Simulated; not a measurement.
# SiC5: what a guessed cell relaxes into, part 2 of 3

The task: take a trial cell of SiC5 to zero force and stress.

DFT PBE, scalar-relativistic, plane waves, PAW.

## Step 4: Rough relaxation on the coarse mesh

Input file input.yaml:

```yaml
crystal:
  lattice:
    - [-3.17229687, 3.17229687, 3.62923835]
    - [3.17229687, -3.17229687, 3.62923835]
    - [3.17229687, 3.17229687, -3.62923835]
  atoms:
    - { symbol: Si, position: [0.5, 0.5, 0.0] }
    - { symbol: C, position: [0.5, 0.5, 0.5], spin: 1.0 }
    - { symbol: C, position: [0.0, 0.0, 0.5], spin: 1.0 }
    - { symbol: C, position: [0.5, 0.0, 0.0], spin: 1.0 }
    - { symbol: C, position: [0.0, 0.5, 0.0], spin: 1.0 }
    - { symbol: C, position: [0.0, 0.0, 0.0], spin: 1.0 }
basis:
  ecutwfc: 420
kpoints:
  mp_grid: { grid: [4, 4, 4] }
hamiltonian:
  xc: pbe
scf:
  occupations: { method: gaussian, width: 0.1 }
  lower_state_search: "off"
output:
  forces: true
  stress: true
  eigenvalues: true
  populations: true
magnetization:
  spin_polarized: true
relax:
  adjacent_minimum: "off"
  f_tol: 0.04
  max_steps: 70
  cell: { stress_tol: 0.4 }
```

Command:

```
$ dft run input.yaml --threads 1 --pin off --max-ram 2560MiB --backend cpu --events-out ev --progress --plain --runs-dir out
```

Log:

```text
Warning: RAYON_NUM_THREADS=1 ignored (pool sized by the plan → 1); use --threads N
Engine: dft, x86_64-unknown-linux-gnu
Pseudopotentials: kind: paw
Pseudopotential: Si, paw, valence charge 4, recommended cutoff 420 eV (normal), Si.paw
Pseudopotential: C, paw, valence charge 4, recommended cutoff 420 eV (normal), C.paw
Functional definition: PBE
  parameter kappa = 0.804
  parameter beta = 0.06672455060314922
  exchange = pbe_x(kappa = kappa, mu = beta*pi^2/3)
  correlation = pbe_c(beta = beta)
Crystal: 6 atoms, lattice volume = 146.091 Å³
Basis set: ecut = 420 eV, 2877 PW (Γ), exchange–correlation on 80×80×80 points (8 copies of the dense FFT grid, shifted against one another)
Bands: 21, of which v1, the nominal top of the filled ones, is band 12 counted from 1 (11 counted from 0)
Symmetry: 16 space group operations
Space group: I4/mmm (ITA 139), of the structure as read, at distance tolerance 5.3e-5 Å
Magnetic group: BNS 139.531 (UNI 1191), of the structure as read, at distance tolerance 5.3e-5 Å
k-points: 13 of 64
Non-local potential: Si, projectors of the file, l = 0: 2, l = 1: 2, l = 2: 2
Non-local potential: C, projectors of the file, l = 0: 2, l = 1: 2, l = 2: 1
PAW form: soft (Blöchl's): semilocal exchange-correlation on the pseudo side does not see the compensation charge
PAW one-centre angular grid: Si, 110 points (default); XC on 64 Gauss nodes
PAW one-centre angular grid: C, 110 points (default); XC on 64 Gauss nodes
Starting moments: Σ|m| = 5 μB on 5 of 6 sites
Initial wavefunctions: pseudopotential atomic-orbital guess
Functional: x = pbe(κ = 0.804, μ = 0.2195149727645171), c = pbe(β = 0.06672455060314922)
SCF iter   1: F=—  HF=-1857.001910 eV  |F-HF|=—  |Δ(HF+E_count)|=         —  Δρ=1.88e-2 (↑1.88e-2 ↓9.84e-3)  dr2=8.56e-1  dr2_m=1.36e-1  M=3.782 μB ∫|m|=3.834 μB  β_m=0.30  ethr=3.10e-3  ⟨swp⟩=6.5  Hψ=2423  notcnv=0
preconditioner: auto → Kerker (q_TF=auto, 2.019 Å⁻¹)  [metal: Δε(μ)=0.036 eV  Ē_g=5.871 eV  σ=0.100 eV  W_gap=0.20  n_scr=18 (ndim 8)  ℏωp=15.1 eV  f_vac=0.031  D(μ)=6.14/eV (n_scr^D=50)]
spin=Collinear: Kerker preconditioning applied to the charge; magnetization (m = ρ↑ − ρ↓) channel mixes plain (no charge-response kernel on spin).
SCF iter   2: F=—  HF=-1856.988925 eV  |F-HF|=—  |Δ(HF+E_count)|=   1.30e-2  Δρ=1.35e-2 (↑1.35e-2 ↓8.83e-3)  dr2=3.57e-1  dr2_m=9.25e-2  M=3.534 μB ∫|m|=3.586 μB  β_m=0.30  ethr=3.10e-3  ⟨swp⟩=1.8  Hψ=800  notcnv=0  defer=34
SCF iter   3: F=—  HF=-1857.017237 eV  |F-HF|=—  |Δ(HF+E_count)|=   2.83e-2  Δρ=1.20e-2 (↑1.20e-2 ↓7.19e-3)  dr2=1.84e-1  dr2_m=8.98e-2  M=3.250 μB ∫|m|=3.310 μB  β_m=0.30  ethr=1.49e-3  ⟨swp⟩=1.2  Hψ=498  notcnv=0  defer=38
SCF iter   4: F=—  HF=-1857.039635 eV  |F-HF|=—  |Δ(HF+E_count)|=   2.24e-2  Δρ=7.84e-3 (↑6.34e-3 ↓7.84e-3)  dr2=3.11e-2  dr2_m=6.42e-2  M=3.046 μB ∫|m|=3.109 μB  β_m=0.30  ethr=7.65e-4  ⟨swp⟩=2.3  Hψ=890  notcnv=0  defer=46
SCF iter   5: F=—  HF=-1857.081116 eV  |F-HF|=—  |Δ(HF+E_count)|=   4.15e-2  Δρ=7.22e-3 (↑7.22e-3 ↓5.61e-3)  dr2=1.94e-2  dr2_m=5.35e-2  M=2.902 μB ∫|m|=2.966 μB  β_m=0.30  ethr=1.30e-4  ⟨swp⟩=1.7  Hψ=753  notcnv=0  defer=53
SCF iter   6: F=—  HF=-1857.110432 eV  |F-HF|=—  |Δ(HF+E_count)|=   2.93e-2  Δρ=5.49e-3 (↑5.49e-3 ↓4.99e-3)  dr2=2.35e-3  dr2_m=3.64e-2  M=2.823 μB ∫|m|=2.882 μB  β_m=0.30  ethr=8.09e-5  ⟨swp⟩=1.7  Hψ=733  notcnv=0  defer=56
SCF iter   7: F=—  HF=-1857.130854 eV  |F-HF|=—  |Δ(HF+E_count)|=   2.04e-2  Δρ=4.23e-3 (↑4.23e-3 ↓4.21e-3)  dr2=4.62e-4  dr2_m=2.38e-2  M=2.780 μB ∫|m|=2.832 μB  β_m=0.30  ethr=9.78e-6  ⟨swp⟩=2.3  Hψ=792  notcnv=0  defer=56
SCF iter   8: F=—  HF=-1857.144080 eV  |F-HF|=—  |Δ(HF+E_count)|=   1.32e-2  Δρ=3.51e-3 (↑3.51e-3 ↓3.43e-3)  dr2=1.07e-4  dr2_m=1.61e-2  M=2.747 μB ∫|m|=2.794 μB  β_m=0.30  ethr=1.92e-6  ⟨swp⟩=2.0  Hψ=801  notcnv=0  defer=56
SCF iter   9: F=—  HF=-1857.152953 eV  |F-HF|=—  |Δ(HF+E_count)|=   8.87e-3  Δρ=2.96e-3 (↑2.96e-3 ↓2.81e-3)  dr2=2.37e-4  dr2_m=1.12e-2  M=2.720 μB ∫|m|=2.764 μB  β_m=0.30  ethr=4.46e-7  ⟨swp⟩=2.0  Hψ=813  notcnv=0  defer=56
Mixer restart at iter 9: flushing history
spin-set hold released at iteration 9 (site moments contracting): the magnetisation degrees of freedom join the quasi-Newton model from the next iteration; the mixer history was flushed
SCF iter  10: F=—  HF=-1857.159014 eV  |F-HF|=—  |Δ(HF+E_count)|=   6.06e-3  Δρ=2.44e-3 (↑2.44e-3 ↓2.41e-3)  dr2=4.41e-5  dr2_m=7.87e-3  M=2.696 μB ∫|m|=2.740 μB  β_m=0.48  ethr=4.46e-7  ⟨swp⟩=2.0  Hψ=811  notcnv=0  defer=56
SCF iter  11: F=—  HF=-1857.172475 eV  |F-HF|=—  |Δ(HF+E_count)|=   1.35e-2  Δρ=1.66e-3 (↑1.66e-3 ↓8.19e-4)  dr2=3.73e-3  dr2_m=1.85e-3  M=2.612 μB ∫|m|=2.704 μB  β_m=0.53  ethr=1.84e-7  ⟨swp⟩=3.1  Hψ=1156  notcnv=0  defer=58
SCF iter  12: F=—  HF=-1857.175910 eV  |F-HF|=—  |Δ(HF+E_count)|=   3.43e-3  Δρ=8.81e-4 (↑5.87e-4 ↓8.81e-4)  dr2=1.10e-3  dr2_m=6.20e-4  M=2.522 μB ∫|m|=2.680 μB  β_m=0.77  ethr=1.84e-7  ⟨swp⟩=3.7  Hψ=1227  notcnv=0  defer=54
SCF iter  13: F=—  HF=-1857.177439 eV  |F-HF|=—  |Δ(HF+E_count)|=   1.53e-3  Δρ=6.14e-4 (↑6.14e-4 ↓4.42e-4)  dr2=7.02e-5  dr2_m=3.63e-4  M=2.494 μB ∫|m|=2.717 μB  β_m=0.88  ethr=1.84e-7  ⟨swp⟩=2.6  Hψ=986  notcnv=0  defer=50
SCF iter  14: F=—  HF=-1857.178863 eV  |F-HF|=—  |Δ(HF+E_count)|=   1.42e-3  Δρ=3.90e-4 (↑3.90e-4 ↓2.42e-4)  dr2=1.23e-4  dr2_m=1.27e-4  M=2.483 μB ∫|m|=2.794 μB  β_m=0.94  ethr=1.84e-7  ⟨swp⟩=2.9  Hψ=1100  notcnv=0  defer=50
SCF iter  15: F=—  HF=-1857.179400 eV  |F-HF|=—  |Δ(HF+E_count)|=   5.37e-4  Δρ=1.56e-4 (↑1.56e-4 ↓1.23e-4)  dr2=9.27e-6  dr2_m=2.51e-5  M=2.487 μB ∫|m|=2.866 μB  β_m=0.97  ethr=1.84e-7  ⟨swp⟩=2.6  Hψ=902  notcnv=0  defer=50
SCF iter  16: F=—  HF=-1857.179501 eV  |F-HF|=—  |Δ(HF+E_count)|=   1.01e-4  Δρ=7.62e-5 (↑5.71e-5 ↓7.62e-5)  dr2=1.91e-5  dr2_m=3.91e-6  M=2.492 μB ∫|m|=2.904 μB  β_m=0.99  ethr=3.86e-8  ⟨swp⟩=2.7  Hψ=936  notcnv=0  defer=50
SCF iter  17: F=—  HF=-1857.179510 eV  |F-HF|=—  |Δ(HF+E_count)|=   9.05e-6  Δρ=2.50e-5 (↑2.50e-5 ↓2.33e-5)  dr2=2.53e-6  dr2_m=5.17e-7  M=2.494 μB ∫|m|=2.914 μB  β_m=0.99  ethr=3.86e-8  ⟨swp⟩=2.0  Hψ=818  notcnv=0  defer=50
iter 18 did not close the SCF: its close was put off for a magnetic moment that had not settled (scf_convergence_deferred on its scf_iter line)
SCF iter  18: F=-1857.179511 eV  HF=-1857.179511 eV  |F-HF|=2.96e-8  |Δ(HF+E_count)|=   1.21e-6  Δρ=5.48e-6 (↑5.48e-6 ↓5.09e-6)  dr2=4.93e-8  dr2_m=3.19e-8  M=2.494 μB ∫|m|=2.913 μB  β_m=1.00  ethr=4.17e-10  ⟨swp⟩=6.7  Hψ=2488  notcnv=0
iter 19 did not close the SCF: its close was put off for a magnetic moment that had not settled (scf_convergence_deferred on its scf_iter line)
SCF iter  19: F=-1857.179512 eV  HF=-1857.179512 eV  |F-HF|=1.46e-9  |Δ(HF+E_count)|=   1.26e-7  Δρ=1.84e-6 (↑1.84e-6 ↓1.73e-6)  dr2=5.44e-9  dr2_m=3.55e-9  M=2.494 μB ∫|m|=2.914 μB  β_m=1.00  ethr=2.05e-10  ⟨swp⟩=2.0  Hψ=1705  notcnv=0
SCF iter  20: F=-1857.179512 eV  HF=-1857.179512 eV  |F-HF|=4.65e-9  |Δ(HF+E_count)|=   1.31e-8  Δρ=1.04e-6 (↑5.68e-7 ↓1.04e-6)  dr2=5.86e-9  dr2_m=3.65e-10  M=2.494 μB ∫|m|=2.914 μB  ethr=2.27e-11  ⟨swp⟩=1.1  Hψ=1466  notcnv=0
SCF 1 converged in 20 iterations: F = -1857.179512 eV  dr2 = 5.86e-9
relax step   1: F+E_penalty+E_count = -1857.17951157 eV  Δ(F+E_penalty+E_count) = +0.000e0 eV  max|allowed force component| = 1.500e-29 eV/Å  Δτ_max = 0.0000 Å  P = -17.077 GPa  Ω = 146.091 Å³  (20 SCF iters, dr2 threshold 1.00e-7 eV, accepted)
[... from here on, the SCF cycles and remarks between the steps are left out ...]
relax step   2: F+E_penalty+E_count = -1859.58117533 eV  Δ(F+E_penalty+E_count) = -2.402e0 eV  max|allowed force component| = 1.906e-30 eV/Å  Δτ_max = 0.0000 Å  P = -21.450 GPa  Ω = 126.048 Å³  energy of the carried Pulay correction = +1.942e-2 eV  (20 SCF iters, dr2 threshold 6.00e-7 eV, accepted)
relax step   3: F+E_penalty+E_count = -1862.26212327 eV  Δ(F+E_penalty+E_count) = -2.681e0 eV  max|allowed force component| = 1.709e-30 eV/Å  Δτ_max = 0.0000 Å  P = -25.591 GPa  Ω = 107.897 Å³  energy of the carried Pulay correction = +3.963e-2 eV  (14 SCF iters, dr2 threshold 6.00e-7 eV, accepted)
relax step   4: F+E_penalty+E_count = -1865.08362556 eV  Δ(F+E_penalty+E_count) = -2.822e0 eV  max|allowed force component| = 1.832e-30 eV/Å  Δτ_max = 0.0000 Å  P = -29.794 GPa  Ω = 91.677 Å³  energy of the carried Pulay correction = +6.030e-2 eV  (15 SCF iters, dr2 threshold 6.00e-7 eV, accepted)
relax step   5: F+E_penalty+E_count = -1867.94627355 eV  Δ(F+E_penalty+E_count) = -2.863e0 eV  max|allowed force component| = 2.514e-30 eV/Å  Δτ_max = 0.0000 Å  P = -33.092 GPa  Ω = 77.277 Å³  energy of the carried Pulay correction = +8.111e-2 eV  (11 SCF iters, dr2 threshold 6.00e-7 eV, accepted)
relax step   6: F+E_penalty+E_count = -1870.45604863 eV  Δ(F+E_penalty+E_count) = -2.510e0 eV  max|allowed force component| = 6.957e-30 eV/Å  Δτ_max = 0.0000 Å  P = -30.939 GPa  Ω = 65.165 Å³  energy of the carried Pulay correction = +1.006e-1 eV  (13 SCF iters, dr2 threshold 6.00e-7 eV, accepted)
relax step   7: F+E_penalty+E_count = -1872.34791725 eV  Δ(F+E_penalty+E_count) = -1.892e0 eV  max|allowed force component| = 1.209e-29 eV/Å  Δτ_max = 0.0000 Å  P = -21.687 GPa  Ω = 54.897 Å³  energy of the carried Pulay correction = +1.187e-1 eV  (10 SCF iters, dr2 threshold 6.00e-7 eV, accepted)
relax step   8: F+E_penalty+E_count = -1873.28857726 eV  Δ(F+E_penalty+E_count) = -9.407e-1 eV  max|allowed force component| = 1.085e-29 eV/Å  Δτ_max = 0.0000 Å  P = -6.459 GPa  Ω = 48.045 Å³  energy of the carried Pulay correction = +1.312e-1 eV  (9 SCF iters, dr2 threshold 6.00e-7 eV, accepted)
relax step   9: F+E_penalty+E_count = -1873.36485625 eV  Δ(F+E_penalty+E_count) = -7.628e-2 eV  max|allowed force component| = 1.101e-30 eV/Å  Δτ_max = 0.0000 Å  P = +2.007 GPa  Ω = 45.269 Å³  energy of the carried Pulay correction = +1.364e-1 eV  (8 SCF iters, dr2 threshold 6.00e-7 eV, accepted)
relax step  10: F+E_penalty+E_count = -1873.36672081 eV  Δ(F+E_penalty+E_count) = -1.865e-3 eV  max|allowed force component| = 1.939e-30 eV/Å  Δτ_max = 0.0000 Å  P = +0.033 GPa  Ω = 45.691 Å³  energy of the carried Pulay correction = +1.356e-1 eV  (7 SCF iters, dr2 threshold 6.00e-7 eV, accepted)
relax step  11: F+E_penalty+E_count = -1873.36683014 eV  Δ(F+E_penalty+E_count) = -1.093e-4 eV  max|allowed force component| = 2.482e-30 eV/Å  Δτ_max = 0.0000 Å  P = +0.001 GPa  Ω = 45.674 Å³  energy of the carried Pulay correction = +1.356e-1 eV  (5 SCF iters, dr2 threshold 5.72e-7 eV, accepted)
relax step  12: F+E_penalty+E_count = -1873.35469093 eV  Δ(F+E_penalty+E_count) = +1.214e-2 eV  max|allowed force component| = 1.348e-30 eV/Å  Δτ_max = 0.0000 Å  P = -0.334 GPa  Ω = 45.674 Å³  stress off target by 4.89e-1 GPa  SCF on the basis re-selected at this cell (its energy is not comparable with the rows above)  (5 SCF iters)
relax step  13: F+E_penalty+E_count = -1873.35493958 eV  Δ(F+E_penalty+E_count) = -2.486e-4 eV  max|allowed force component| = 1.643e-30 eV/Å  Δτ_max = 0.0000 Å  P = +0.003 GPa  Ω = 45.604 Å³  energy of the carried Pulay correction = +1.717e-4 eV  (6 SCF iters, dr2 threshold 5.99e-7 eV, accepted)
relax step  14: F+E_penalty+E_count = -1873.35473239 eV  Δ(F+E_penalty+E_count) = +2.072e-4 eV  max|allowed force component| = 2.038e-30 eV/Å  Δτ_max = 0.0000 Å  P = -0.002 GPa  Ω = 45.604 Å³  stress off target by 4.88e-3 GPa  SCF on the basis re-selected at this cell (its energy is not comparable with the rows above)  (3 SCF iters)
basis re-selected at this cell: Δ(F+E_penalty+E_count) = +2.072e-4 eV, ΔP = -0.004 GPa vs the last step (what re-selecting the basis moved, of the pressure what is left beyond the Pulay correction that the steps carried, after the strain that the cell walked since its last selection, with what the two solves' SCF thresholds leave and, on support functions, any second-order correction that the steps lacked; it is no measure of the basis error at this ecutwfc). This SCF's stress stands 4.88e-3 GPa from its target on what of the cell is left free (relax.cell.stress_tol is 4.00e-1 GPa) and its largest allowed force component is 2.04e-30 eV/Å (relax.f_tol is 4.00e-2 eV/Å): within both
SCF converged after 3 iterations
Magnetization: 0.0000 μB (12.0000 up, 12.0000 down)
Absolute magnetization: 0.0000 μB (∫|ρ↑−ρ↓|, with the PAW one-centre terms)
Spin contamination: 0.0000 ħ² per cell (⟨S²⟩ above its minimum at these occupations)
Per-site moments (μB) at R_I (Å): [(-4.816022870857724e-8, 0.8216547552664494), (6.019899764413127e-7, 0.8216547552664494), (6.019899764460959e-7, 0.8216547552664493), (6.019899765133082e-7, 0.8216547552664494), (6.019899764361187e-7, 0.8216547552664494), (-9.71240574170984e-7, 0.8216547552664493)]
Free energy (F): -1873.354732 eV
Harris-Foulkes:  -1873.354732 eV  (|F-HF|=3.64e-12)
Internal energy: -1873.345718 eV  (E = F + TS)
E sigma→0 (E₀):  -1873.350225 eV
Entropy (-TS):   -0.009015 eV (-1.502 meV/atom)
Fermi energy:    12.011747 eV
--- Per-component energies (eV) ---
  E_band       = 97.780192
  E_kinetic    = 464.917185
  E_local      = -298.270414  (includes V_loc(G=0)·N_el)
  E_nonlocal   = 161.372568
  E_hartree    = 69.651847
  E_xc         = -293.137644
  E_vxc        = -341.847736  (∫ρ·V_xc dr)
  E_paw        = -1002.488127  (= ΣΔE_a)
  E_vpaw       = -27.695155  (= ΣTr[D̂ρ^β])
  E_aug_tail   = 0.000023  (compensation charges beyond the density's cutoff)
  E_ewald      = -975.391156
  E_smearing   = -0.009015  (= −TS)
  E_closure    = -0.000000  (closes the sum)
  Σ components = -1873.354732   (vs F -1873.354732, Δ=0.00e0)
--- Forces (eV/Å), atoms counted from 1 ---
  atom   1  Si    -0.00000000     0.00000000     0.00000000
  atom   2  C      0.00000000    -0.00000000     0.00000000
  atom   3  C      0.00000000    -0.00000000     0.00000000
  atom   4  C      0.00000000     0.00000000     0.00000000
  atom   5  C      0.00000000    -0.00000000     0.00000000
  atom   6  C      0.00000000     0.00000000     0.00000000
  max |Σ_I F_I| component: 7.49e-30 eV/Å
--- Stress (GPa, compression-positive) ---
        0.000173       0.000000       0.000000
        0.000000       0.000173       0.000000
        0.000000       0.000000      -0.004879
  P = ⅓ Tr σ = -0.0015 GPa (-0.015 kbar)
--- Band table (eV; the first three rows and the last of 26) ---
  k-point 0 ↑: bands = ["-7.5856", "0.8136", "2.3454", "2.3454", "4.1678", "4.6444", "4.6444", "5.2724", "5.6401", "5.6401", "6.5949", "6.9823", "12.8021", "15.3208", "15.7563", "16.4002", "16.4746", "16.4746", "19.6927", "19.8041", "19.8041"]
  k-point 1 ↑: bands = ["-6.6963", "-1.1665", "0.8148", "0.8463", "1.9668", "4.0714", "5.9148", "6.4731", "7.4093", "8.1612", "8.3511", "10.1169", "13.8041", "14.0920", "14.1859", "14.8993", "17.3143", "18.1702", "18.4042", "18.7661", "19.2806"]
  k-point 2 ↑: bands = ["-4.8814", "-2.5150", "-2.0361", "-0.0024", "0.9487", "3.5922", "7.9398", "8.9471", "9.9634", "10.6682", "11.4294", "11.9446", "12.2702", "12.4617", "12.8432", "13.7204", "14.3079", "15.0305", "18.3689", "18.6851", "19.0923"]
  k-point 12 ↓: bands = ["-4.7117", "-2.3905", "-1.0378", "-0.4148", "-0.4148", "3.8092", "7.5453", "7.5453", "9.2305", "10.8885", "12.0542", "12.0542", "12.3528", "12.5090", "12.5090", "14.0154", "17.9966", "18.1113", "18.1113", "19.1441", "19.3452"]
--- Relaxed structure (12 steps of the walk, 12 accepted, 2 SCFs on fresh bases) ---
  F+E_penalty+E_count = -1873.35473239 eV   max|allowed force component| = 2.038e-30 eV/Å   (the final SCF, on the basis selected at the relaxed cell)
  cell:  # Å, volume = 45.6044 Å³
    - [-2.0337242345672495, 2.0337242345672495, 2.7565267269044247]
    - [2.0337242345672495, -2.0337242345672495, 2.7565267269044247]
    - [2.0337242345672495, 2.0337242345672495, -2.7565267269044247]
  atoms:
    - { symbol: Si, position: [0.5, 0.5, -2.033702065330009e-35] }
    - { symbol: C, position: [0.5, 0.5, 0.5] }
    - { symbol: C, position: [0.0, 0.0, 0.5] }
    - { symbol: C, position: [0.5, 0.0, 0.0] }
    - { symbol: C, position: [0.0, 0.5, 0.0] }
    - { symbol: C, position: [-1.2723888581704373e-34, -3.711439523944626e-34, -2.399681280751361e-34] }
--- Löwdin populations: 6 sites ---
  site symbol       q [e]    m [muB]
     0     Si      2.7161    -0.0000
     1      C      4.2742     0.0000
     2      C      4.2742     0.0000
     3      C      4.2742     0.0000
     4      C      4.2742     0.0000
     5      C      3.9491    -0.0000
  spilling = 0.009909 (of n_electrons = 24.000000)
```

Run time: 1.7 min. Hardware: 1 thread of Intel Xeon at 2.70GHz, shared host; peak memory 0.45 GiB.

Step by step:

| step | E - E(step 1) (eV/cell) | largest force component (eV/Å) | pressure (GPa) | volume (Å³) |
| --- | --- | --- | --- | --- |
| 1 | 0.0000 | 0.0000 | -17.08 | 146.09 |
| 2 | -2.4017 | 0.0000 | -21.45 | 126.05 |
| 3 | -5.0826 | 0.0000 | -25.59 | 107.90 |
| 4 | -7.9041 | 0.0000 | -29.79 | 91.68 |
| 5 | -10.7668 | 0.0000 | -33.09 | 77.28 |
| 6 | -13.2765 | 0.0000 | -30.94 | 65.16 |
| 7 | -15.1684 | 0.0000 | -21.69 | 54.90 |
| 8 | -16.1091 | 0.0000 | -6.46 | 48.04 |
| 9 | -16.1853 | 0.0000 | 2.01 | 45.27 |
| 10 | -16.1872 | 0.0000 | 0.03 | 45.69 |
| 11 | -16.1873 | 0.0000 | 0.00 | 45.67 |
| 12 | -16.1752 | 0.0000 | -0.33 | 45.67 |
| 13 | -16.1754 | 0.0000 | 0.00 | 45.60 |
| 14 | -16.1752 | 0.0000 | 0.00 | 45.60 |

Step 1 is the start. Steps 12, 14 each repeat the geometry before them on a plane-wave basis chosen anew, so the energy can jump there without any move.

Lengths and angles in the start's conventional setting:

|  | before | after | change |
| --- | --- | --- | --- |
| a (Å) | 6.345 | 4.067 | -35.9 % |
| b (Å) | 6.345 | 4.067 | -35.9 % |
| c (Å) | 7.258 | 5.513 | -24.0 % |
| volume (Å³/atom) | 24.35 | 7.60 | -68.8 % |
| shortest distance (Å) | 2.885 | 1.992 | -31.0 % |
| space group (0.01 Å) | I4/mmm | I4/mmm | same |

The run keeps the 16 symmetry operations of the start, so it could not have lowered the symmetry.

Site by site:

| atom | Löwdin electrons |
| --- | --- |
| Si1 | 2.72 |
| C2 | 4.27 |
| C3 | 4.27 |
| C4 | 4.27 |
| C5 | 4.27 |
| C6 | 3.95 |

The Löwdin counts miss 0.24 of the 24 electrons, which the atomic orbitals do not span, so they are no charges.

## Step 5: Coarse relaxation, continued

The end of the coarse run is made exact in the group found at a tolerance of 0.06 Å and reduced to its primitive cell. The moments had died out, so spin is switched off.

Input file input.yaml:

```yaml
crystal:
  lattice:
    - [-2.0337242346, 2.0337242346, 2.7565267269]
    - [2.0337242346, -2.0337242346, 2.7565267269]
    - [2.0337242346, 2.0337242346, -2.7565267269]
  atoms:
    - { symbol: Si, position: [0.5, 0.5, 0.0] }
    - { symbol: C, position: [0.5, 0.5, 0.5] }
    - { symbol: C, position: [0.0, 0.0, 0.5] }
    - { symbol: C, position: [0.5, 0.0, 0.0] }
    - { symbol: C, position: [0.0, 0.5, 0.0] }
    - { symbol: C, position: [0.0, 0.0, 0.0] }
basis:
  ecutwfc: 420
kpoints:
  mp_grid: { grid: [6, 6, 6] }
hamiltonian:
  xc: pbe
scf:
  occupations: { method: gaussian, width: 0.1 }
  lower_state_search: "off"
output:
  forces: true
  stress: true
  eigenvalues: true
relax:
  adjacent_minimum: "off"
  f_tol: 0.04
  max_steps: 70
  cell: { stress_tol: 0.4 }
```

Command:

```
$ dft run input.yaml --threads 1 --pin off --max-ram 2560MiB --backend cpu --events-out ev --progress --plain --runs-dir out
```

Log (excerpt; [...] marks lines left out):

```text
[...]
relax step   4: F+E_penalty+E_count = -1873.42553089 eV  Δ(F+E_penalty+E_count) = -3.225e-4 eV  max|allowed force component| = 1.343e-29 eV/Å  Δτ_max = 0.0000 Å  P = +0.059 GPa  Ω = 45.746 Å³  stress off target by 6.17e-2 GPa  SCF on the basis re-selected at this cell (its energy is not [...]
SCF converged after 6 iterations
Free energy (F): -1873.425531 eV
[...]
E sigma→0 (E₀):  -1873.419159 eV
[...]
    - [2.038310873426122, 2.038310873426122, -2.7526405991984233]
  atoms:
    - { symbol: Si, position: [0.5000000000000001, 0.5000000000000001, -1.8928161106591447e-35] }
    - { symbol: C, position: [0.5, 0.5, 0.5] }
    - { symbol: C, position: [-5.551115123125783e-17, -5.551115123125783e-17, 0.5] }
    - { symbol: C, position: [0.5, 5.551115123125783e-17, 0.0] }
    - { symbol: C, position: [5.551115123125783e-17, 0.5, 0.0] }
    - { symbol: C, position: [-5.103226889630278e-37, -2.8762728642640944e-36, -2.6588039429279086e-36] }
```

It took 9.1 s on 1 thread of Intel Xeon at 2.70GHz, shared host; peak memory 0.35 GiB.

(Part 2 of 3 ends here.)
